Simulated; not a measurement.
# Li2PdO3: a trial structure relaxed

Aim: relax Li2PdO3 from this start, MAX phase (312) type (P6_3/mmc, No. 194), and see where it ends.

Method: DFT PBE, scalar-relativistic, plane waves, PAW.

1 further run of the same task is left out (set aside as unsound or not needed).

## 1. The structure to begin with

Symmetry: P6_3/mmc, No. 194, hexagonal system. The conventional cell has a = 2.775 Å, b = 2.775 Å, c = 15.996 Å, α = 90.00°, β = 90.00°, γ = 120.00°. Li (site symmetry 3m) has 6 O at 1.89 to 1.97 Å in its first shell of neighbours. Pd (site symmetry -6m2) has 6 O at 2.44 Å and 6 Pd at 2.77 Å in its first shell of neighbours. Around O (site symmetry -3m) lie 6 Li at 1.97 Å. O (site symmetry 3m) has 3 Li at 1.89 Å and 3 Pd at 2.44 Å in its first shell of neighbours.

Coordinates:

```cif
data_structure
_symmetry_space_group_name_H-M 'P6_3/mmc'
_symmetry_Int_Tables_number 194
_cell_length_a 2.7745
_cell_length_b 2.7745
_cell_length_c 15.9964
_cell_angle_alpha 90.000
_cell_angle_beta 90.000
_cell_angle_gamma 120.000
_cell_volume 106.64
loop_
_atom_site_label
_atom_site_type_symbol
_atom_site_symmetry_multiplicity
_atom_site_Wyckoff_symbol
_atom_site_fract_x
_atom_site_fract_y
_atom_site_fract_z
_atom_site_occupancy
Li1 Li 4 f 0.33333 0.66667 0.92800 1
Pd1 Pd 2 b 0.00000 0.00000 0.25000 1
O1 O 2 a 0.00000 0.00000 0.50000 1
O2 O 4 f 0.33333 0.66667 0.36500 1
```

## 2. Quick check of gap, pressure and forces

Input file input.yaml:

```yaml
crystal:
  lattice:
    - [2.774513462, 0.0, 0.0]
    - [-1.387256731, 2.4027991412, 0.0]
    - [0.0, 0.0, 15.9963805465]
  atoms:
    - { symbol: Li, position: [0.3333333333, 0.6666666667, 0.928] }
    - { symbol: Li, position: [0.6666666667, 0.3333333333, 0.428] }
    - { symbol: Li, position: [0.6666666667, 0.3333333333, 0.072] }
    - { symbol: Li, position: [0.3333333333, 0.6666666667, 0.572] }
    - { symbol: Pd, position: [0.0, 0.0, 0.25] }
    - { symbol: Pd, position: [0.0, 0.0, 0.75] }
    - { symbol: O, position: [0.0, 0.0, 0.5] }
    - { symbol: O, position: [0.0, 0.0, 0.0] }
    - { symbol: O, position: [0.3333333333, 0.6666666667, 0.365] }
    - { symbol: O, position: [0.6666666667, 0.3333333333, 0.865] }
    - { symbol: O, position: [0.6666666667, 0.3333333333, 0.635] }
    - { symbol: O, position: [0.3333333333, 0.6666666667, 0.135] }
basis:
  ecutwfc: 420
kpoints:
  mp_grid: { grid: [6, 6, 1] }
hamiltonian:
  xc: pbe
scf:
  occupations: { method: gaussian, width: 0.1 }
  lower_state_search: "off"
output:
  forces: true
  stress: true
  eigenvalues: true
```

The run is started by

```
dft run input.yaml --threads 1 --pin off --max-ram 2560MiB --backend cpu --events-out ev --progress --plain --runs-dir out
```

Log:

```text
[... 37 lines left out ...]
SCF 1 converged in 9 iterations: F = -18159.268346 eV  dr2 = 4.24e-8
SCF converged after 9 iterations
Free energy (F): -18159.268346 eV
Harris-Foulkes:  -18159.268346 eV  (|F-HF|=3.47e-8)
Internal energy: -18159.168667 eV  (E = F + TS)
E sigma→0 (E₀):  -18159.218507 eV
Entropy (-TS):   -0.099679 eV (-8.307 meV/atom)
Fermi energy:    8.093384 eV
--- Per-component energies (eV) ---
  E_band       = -894.869583
  E_kinetic    = 2144.771657
  E_local      = -7839.875707  (includes V_loc(G=0)·N_el)
  E_nonlocal   = 597.748376
  E_hartree    = 3075.511008
  E_xc         = -815.934521
  E_vxc        = -1033.896665  (∫ρ·V_xc dr)
  E_paw        = -8526.815508  (= ΣΔE_a)
  E_vpaw       = -914.665460  (= ΣTr[D̂ρ^β])
  E_aug_tail   = 0.014109  (compensation charges beyond the density's cutoff)
  E_ewald      = -6794.588081
  E_smearing   = -0.099679  (= −TS)
  E_closure    = 0.000000  (closes the sum)
  Σ components = -18159.268346   (vs F -18159.268346, Δ=0.00e0)
--- Forces (eV/Å), atoms counted from 1 ---
  atom   1  Li     0.00000000     0.00000000     0.54914096
  atom   2  Li    -0.00000000    -0.00000000     0.54914096
  atom   3  Li     0.00000000    -0.00000000    -0.54914096
  atom   4  Li     0.00000000     0.00000000    -0.54914096
  atom   5  Pd     0.00000000    -0.00000000     0.00000000
  atom   6  Pd    -0.00000000     0.00000000    -0.00000000
  atom   7  O      0.00000000     0.00000000    -0.00000000
  atom   8  O      0.00000000     0.00000000     0.00000000
  atom   9  O      0.00000000    -0.00000000    -2.47115552
  atom  10  O      0.00000000     0.00000000    -2.47115552
  atom  11  O      0.00000000     0.00000000     2.47115552
  atom  12  O      0.00000000    -0.00000000     2.47115552
  max |Σ_I F_I| component: 4.44e-16 eV/Å
--- Stress (GPa, compression-positive) ---
       10.349529       0.000000       0.000000
        0.000000      10.349529      -0.000000
        0.000000      -0.000000     -11.728453
  P = ⅓ Tr σ = 2.9902 GPa (29.902 kbar)
--- Band table (eV; the first three rows and the last of 7) ---
  k-point 0: bands = ["-76.3038", "-76.3038", "-42.1196", "-42.1196", "-41.8011", "-41.8011", "-41.8011", "-41.8011", "-33.6289", "-33.6289", "-33.5919", "-33.5919", "-9.3710", "-9.2423", "-9.2360", "-9.0751", "-8.2173", "-8.1815", "2.5015", "2.6398", "4.6638", "4.8089", "5.2108", "5.3193", "5.3193", "5.3193", "5.3193", "5.5530", "6.5442", "6.5442", "6.5462", "6.5462", "7.1223", "7.6630", "8.0283", "8.0283", "8.0729", "8.0729", "8.1896", "8.1896", "8.2432", "8.2432", "8.5427", "8.5427", "8.5529", "8.5529", "11.1919", "11.4681", "17.0430", "17.2407", "19.2334", "19.2738", "21.3770", "21.6128"]
  k-point 1: bands = ["-76.2958", "-76.2958", "-42.1104", "-42.1104", "-41.8725", "-41.8725", "-41.8186", "-41.8186", "-33.6123", "-33.6123", "-33.5802", "-33.5801", "-9.1580", "-9.0567", "-9.0279", "-8.9032", "-8.0322", "-8.0064", "3.0757", "3.2320", "4.4352", "4.8290", "4.9263", "4.9271", "5.0769", "5.1812", "5.8096", "5.8119", "6.2539", "6.2639", "6.2814", "6.3510", "6.5260", "6.9087", "7.3658", "7.6006", "7.7151", "7.7409", "7.8520", "7.8925", "8.0179", "8.0221", "8.2701", "8.4236", "8.4455", "8.5491", "11.6126", "11.7475", "18.0976", "18.2392", "20.2416", "20.2681", "21.8694", "22.3373"]
  k-point 2: bands = ["-76.2799", "-76.2799", "-42.0920", "-42.0920", "-42.0138", "-42.0138", "-41.8536", "-41.8536", "-33.5778", "-33.5778", "-33.5578", "-33.5578", "-8.6697", "-8.6392", "-8.5606", "-8.5252", "-7.6553", "-7.6503", "3.4135", "3.4317", "3.6732", "3.9535", "4.1125", "4.3718", "5.1244", "5.1897", "5.3378", "5.4529", "5.7583", "5.7829", "6.0456", "6.2737", "6.7143", "6.7315", "6.8094", "6.8102", "7.3602", "7.4734", "7.6663", "7.6823", "7.9723", "7.9845", "8.2042", "8.2509", "8.5273", "8.6043", "12.3545", "12.4958", "19.7709", "20.1440", "20.4560", "20.8421", "21.4675", "21.5376"]
  k-point 6: bands = ["-76.2679", "-76.2679", "-42.0782", "-42.0782", "-42.0005", "-42.0005", "-41.9993", "-41.9993", "-33.5465", "-33.5465", "-33.5465", "-33.5465", "-8.2035", "-8.2035", "-8.1760", "-8.1760", "-7.4509", "-7.4508", "3.8976", "3.8976", "4.0034", "4.1165", "4.1165", "4.2086", "4.2086", "4.3283", "4.6749", "4.7821", "4.7821", "5.2887", "6.0031", "6.0031", "6.0897", "6.0897", "6.3103", "6.3103", "6.7937", "7.5940", "7.6329", "7.6329", "7.6393", "7.9073", "7.9073", "8.1378", "8.5622", "8.5622", "17.0833", "17.0833", "17.6796", "17.7690", "18.8599", "18.8599", "22.3627", "22.4304"]
```

It took 0.98 s on 1 thread of AMD EPYC 9R45 (Zen 5), shared host; peak memory 0.42 GiB.

From the probe: pressure 3.0 GPa, largest force 2.47 eV/Å, gap on this mesh none (metal). Stress or forces are large, so a loose relaxation on a coarse mesh comes first.

(Part 1 of 3 ends here.)
